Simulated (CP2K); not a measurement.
# Si2H4O2 (SMILES O[Si]O[SiH3]) at PM6

What is the vertical electron affinity of Si2H4O2 at PM6? The job is set up through an ASE script.

The calculation is run with CP2K 2026.2.

2 further runs of the same task are left out: 2 set aside as unsound or not needed.

## (1) Starting point

Si2H4O2 has 8 atoms, charge 0, and is taken as a singlet. As SMILES, `O[Si]O[SiH3]`. Geometry: relaxed at GFN2-xTB. This is one conformer, not always the lowest.

Bond lengths: O1–Si2 1.616 Å, Si2–O3 1.638 Å, O3–Si4 1.613 Å, O1–H5 0.960 Å, Si4–H6 1.461 Å, Si4–H7 1.460 Å, Si4–H8 1.470 Å. Angles: O1–Si2–O3 105.0°, Si2–O3–Si4 157.0°, Si2–O1–H5 126.9°, O3–Si4–H6 105.4°, O3–Si4–H7 105.4°, O3–Si4–H8 110.2°, H6–Si4–H7 114.4°, H6–Si4–H8 110.6°, H7–Si4–H8 110.6°.

## (2) Energy and forces at PM6

cp2k_ase.py

```python
import numpy as np
from ase import Atoms
from ase.calculators.cp2k import CP2K

atoms = Atoms(['O', 'Si', 'O', 'Si', 'H', 'H', 'H', 'H'],
              positions=[(-0.466670, 1.446300, -1.862840),
                         (-0.366910, 2.007970, -0.351050),
                         (-0.040600, 0.692310, 0.567800),
                         (0.249920, -0.861830, 0.885580),
                         (-0.356030, 0.536940, -2.148290),
                         (-0.822670, -1.280090, 1.784550),
                         (1.582940, -0.894140, 1.481040),
                         (0.220030, -1.647460, -0.356770)])
atoms.set_cell([12.4, 13.7, 13.9])
atoms.center()
cp2k_input = """
&FORCE_EVAL
    METHOD QUICKSTEP
    &DFT
        CHARGE 0
        MULTIPLICITY 1
        ! Quickstep
        &QS
            METHOD PM6
            EPS_DEFAULT 1.0E-10
            &SE
                &COULOMB
                    CUTOFF [angstrom] 50
                    RC_RANGE [angstrom] 0
                &END COULOMB
                &EXCHANGE
                    CUTOFF [angstrom] 50
                    RC_RANGE [angstrom] 0
                &END EXCHANGE
            &END SE
        &END QS
        &POISSON
            PERIODIC NONE
            POISSON_SOLVER ANALYTIC
        &END POISSON
        ! SCF settings
        &SCF
            SCF_GUESS ATOMIC
            EPS_SCF 1.0E-06
            MAX_SCF 80
            ADDED_MOS 4
            &DIAGONALIZATION
                ALGORITHM STANDARD
            &END DIAGONALIZATION
            &MIXING
                METHOD DIRECT_P_MIXING
                ALPHA 0.4
            &END MIXING
        &END SCF
        &PRINT
            &MOMENTS
                PERIODIC F
                REFERENCE COM
                MAX_MOMENT 1
            &END MOMENTS
            &MO ON
                ENERGIES T
                OCCUPATION_NUMBERS T
                NDIGITS 6
                &EACH
                    QS_SCF 0
                &END EACH
                ADD_LAST NUMERIC
            &END MO
            &HIRSHFELD OFF
            &END HIRSHFELD
        &END PRINT
    &END DFT
    &SUBSYS
    &END SUBSYS
&END FORCE_EVAL
"""
calculator = CP2K(command="cp2k.psmp -s", label="job", inp=cp2k_input, basis_set=None, basis_set_file=None, potential_file=None, pseudo_potential=None, xc=None, cutoff=None, max_scf=None, charge=None, uks=False,
            force_eval_method=None, print_level="LOW", poisson_solver=None, stress_tensor=False)
atoms.calc = calculator
print("E / eV:", round(atoms.get_potential_energy(), 6))
forces = atoms.get_forces()
print(np.array2string(forces, precision=5, suppress_small=True))
print("largest force / (eV/A): %.4f" % np.linalg.norm(forces, axis=1).max())
```

Started as:

```console
$ OMP_NUM_THREADS=1 python cp2k_ase.py
```

Output:

```text
E / eV: -785.165976
[[ 0.07085 -0.90342 -0.60147]
 [-0.27209  1.76016  0.09136]
 [ 0.01459  0.38381  0.59528]
 [ 0.30089 -1.44522  0.5865 ]
 [-0.1886   0.45817 -0.90987]
 [ 0.06194 -0.16652  0.08184]
 [ 0.01872 -0.17151  0.09051]
 [-0.0063   0.08453  0.06586]]
largest force / (eV/A): 1.7834
```

job.out (excerpt; [...] marks lines left out):

```text
CP2K| version string:                                       CP2K version 2026.2
[...]
 GLOBAL| Method name                                                        CP2K
[...]
 GLOBAL| Run type                                                   ENERGY_FORCE
[...]
 *** WARNING in qs_kind_types.F:2264 :: Information provided in the input ***
 *** file regarding BASIS for KIND <O> will be ignored!                   ***
 *** WARNING in qs_kind_types.F:2264 :: Information provided in the input ***
 *** file regarding BASIS for KIND <Si> will be ignored!                  ***
 *** WARNING in qs_kind_types.F:2264 :: Information provided in the input ***
 *** file regarding BASIS for KIND <H> will be ignored!                   ***
[...]
                             - Atoms:                                          8
[...]
                             - Spherical basis functions:                     30
[...]
 Number of electrons:                                                         24
[...]
     1 P_Mix/Diag. 0.40E+00    0.0     0.90433477       -23.5868454483 -2.36E+01
[...]
    18 DIIS/Diag.  0.11E-06    0.0     0.00000030       -28.8543199542 -9.24E-13
  *** SCF run converged in    18 steps ***
  Core-core repulsion energy [eV]:                           1180.07909883940692
  Core Hamiltonian energy [eV]:                             -1299.25940259554704
  Two-electron integral energy [eV]:                        -1331.97134487537141
  Electronic energy [eV]:                                   -1965.24507503323252
  Total energy [eV]:                                         -785.16597619382571
  Atomic reference energy [eV]:                               779.70214325203926
  Heat of formation [kcal/mol]:                              -125.99899088244779
[...]
 SE_DIPOLE| Moment [Debye]         -0.09825170       0.73310348       0.17118682
 SE_DIPOLE| Derivative [a.u.]       0.00000000       0.00000000       0.00000000
 ENERGY| Total FORCE_EVAL ( QS ) energy [hartree]            -28.854319954207401
[...]
```

Wall time 1.5 s (1 thread of Arm Neoverse N1, shared host); peak memory 0.14 GiB.

## (3) The doublet anion, same level

job.py

```python
import numpy as np
from ase import Atoms
from ase.calculators.cp2k import CP2K

atoms = Atoms(['O', 'Si', 'O', 'Si', 'H', 'H', 'H', 'H'],
              positions=[(-0.466670, 1.446300, -1.862840),
                         (-0.366910, 2.007970, -0.351050),
                         (-0.040600, 0.692310, 0.567800),
                         (0.249920, -0.861830, 0.885580),
                         (-0.356030, 0.536940, -2.148290),
                         (-0.822670, -1.280090, 1.784550),
                         (1.582940, -0.894140, 1.481040),
                         (0.220030, -1.647460, -0.356770)])
atoms.set_cell([12.4, 13.7, 13.9])
atoms.center()
cp2k_input = """
&FORCE_EVAL
    METHOD Quickstep
    &DFT
        CHARGE -1
        MULTIPLICITY 2
        UNRESTRICTED_KOHN_SHAM T
        ! Quickstep
        &QS
            METHOD PM6
            EPS_DEFAULT 1.0E-10
            &SE
                &COULOMB
                    CUTOFF [angstrom] 50
                    RC_RANGE [angstrom] 0
                &END COULOMB
                &EXCHANGE
                    CUTOFF [angstrom] 50
                    RC_RANGE [angstrom] 0
                &END EXCHANGE
            &END SE
        &END QS
        ! isolated system
        &POISSON
            PERIODIC NONE
            POISSON_SOLVER ANALYTIC
        &END POISSON
        &SCF
            SCF_GUESS ATOMIC
            EPS_SCF 1.0E-06
            MAX_SCF 50
            &OT
                MINIMIZER DIIS
                PRECONDITIONER FULL_ALL
            &END OT
            &OUTER_SCF
                EPS_SCF 1.0E-06
                MAX_SCF 10
            &END OUTER_SCF
        &END SCF
        ! extra output
        &PRINT
            &MOMENTS
                PERIODIC F
                REFERENCE COM
                MAX_MOMENT 1
            &END MOMENTS
            &MO_CUBES
                NLUMO 5
                NHOMO -1
                WRITE_CUBE F
            &END MO_CUBES
            &HIRSHFELD OFF
            &END HIRSHFELD
        &END PRINT
    &END DFT
    ! atoms, cell and kinds
    &SUBSYS
    &END SUBSYS
&END FORCE_EVAL
"""
calc = CP2K(command="cp2k.psmp -s", label="job", inp=cp2k_input, basis_set=None, basis_set_file=None, potential_file=None, pseudo_potential=None, xc=None, cutoff=None, max_scf=None, charge=None, uks=False,
            force_eval_method=None, print_level="LOW", poisson_solver=None, stress_tensor=False)
atoms.calc = calc
print("E / eV:", round(atoms.get_potential_energy(), 6))
forces = atoms.get_forces()
print(np.array2string(forces, precision=5, suppress_small=True))
print("largest force / (eV/A): %.4f" % np.linalg.norm(forces, axis=1).max())
```

Started as:

```console
$ OMP_NUM_THREADS=1 python job.py
```

Output:

```text
E / eV: -785.762248
[[ 0.07399 -2.05335 -2.03971]
 [-0.59984  4.24838  0.6508 ]
 [ 0.6466  -2.74229  1.63439]
 [-0.07587  0.50019  0.07792]
 [-0.21681  0.77868 -0.72786]
 [ 0.13508 -0.31807  0.11487]
 [ 0.00609 -0.33699  0.13439]
 [ 0.03076 -0.07655  0.1552 ]]
largest force / (eV/A): 4.3396
```

job.out (excerpt; [...] marks lines left out):

```text
CP2K| version string:                                       CP2K version 2026.2
[...]
 GLOBAL| Method name                                                        CP2K
[...]
 GLOBAL| Run type                                                   ENERGY_FORCE
[...]
 *** WARNING in qs_kind_types.F:2264 :: Information provided in the input ***
 *** file regarding BASIS for KIND <O> will be ignored!                   ***
 *** WARNING in qs_kind_types.F:2264 :: Information provided in the input ***
 *** file regarding BASIS for KIND <Si> will be ignored!                  ***
 *** WARNING in qs_kind_types.F:2264 :: Information provided in the input ***
 *** file regarding BASIS for KIND <H> will be ignored!                   ***
[...]
                             - Atoms:                                          8
[...]
                             - Spherical basis functions:                     30
[...]
 Number of electrons:                                                         13
[...]
     1 OT DIIS     0.15E+00    0.0     0.14705279       -24.8541427238 -2.49E+01
[...]
    17 OT DIIS     0.15E+00    0.0     0.00000096       -28.8762325504 -7.38E-10
  *** SCF run converged in    17 steps ***
  Core-core repulsion energy [eV]:                           1180.07909883940692
  Core Hamiltonian energy [eV]:                             -1320.43733500928715
  Two-electron integral energy [eV]:                        -1290.80802417987661
  Electronic energy [eV]:                                   -1965.84134709922569
  Total energy [eV]:                                         -785.76224825981853
  Atomic reference energy [eV]:                               779.70214325203926
  Heat of formation [kcal/mol]:                              -139.74935247054049
[...]
 SE_DIPOLE| Moment [Debye]         -1.10665055       6.47376550      -0.52473299
 SE_DIPOLE| Derivative [a.u.]       0.00000000       0.00000000       0.00000000
 *** WARNING in qs_scf_post_se.F:140 :: Printing of MO cube files not ***
 *** implemented for Semi-Empirical method.                           ***
 ENERGY| Total FORCE_EVAL ( QS ) energy [hartree]            -28.876232550579847
[...]
```

Run time: 2.9 s. Hardware: 1 thread of Arm Neoverse N1, shared host; peak memory 0.14 GiB.

## (4) What came out

Level: PM6.

| quantity | value |
| --- | --- |
| singlet Si2H4O2: total energy | -28.85432 Eh |
| singlet Si2H4O2: dipole moment | 0.76 D |
| singlet Si2H4O2: HOMO energy | -8.52 eV |
| singlet Si2H4O2: LUMO energy | -0.40 eV |
| singlet Si2H4O2: HOMO–LUMO gap | 8.12 eV |
| singlet Si2H4O2: heat of formation | -126.0 kcal/mol |
| doublet anion: total energy | -28.87623 Eh |
| doublet anion: heat of formation | -139.7 kcal/mol |
| vertical electron affinity (to the doublet anion) | 0.596 eV |

**Reading.** At fixed nuclei the extra electron is bound by 0.60 eV (57.5 kJ/mol). A minimal valence basis can't be trusted even for the sign of an electron affinity.
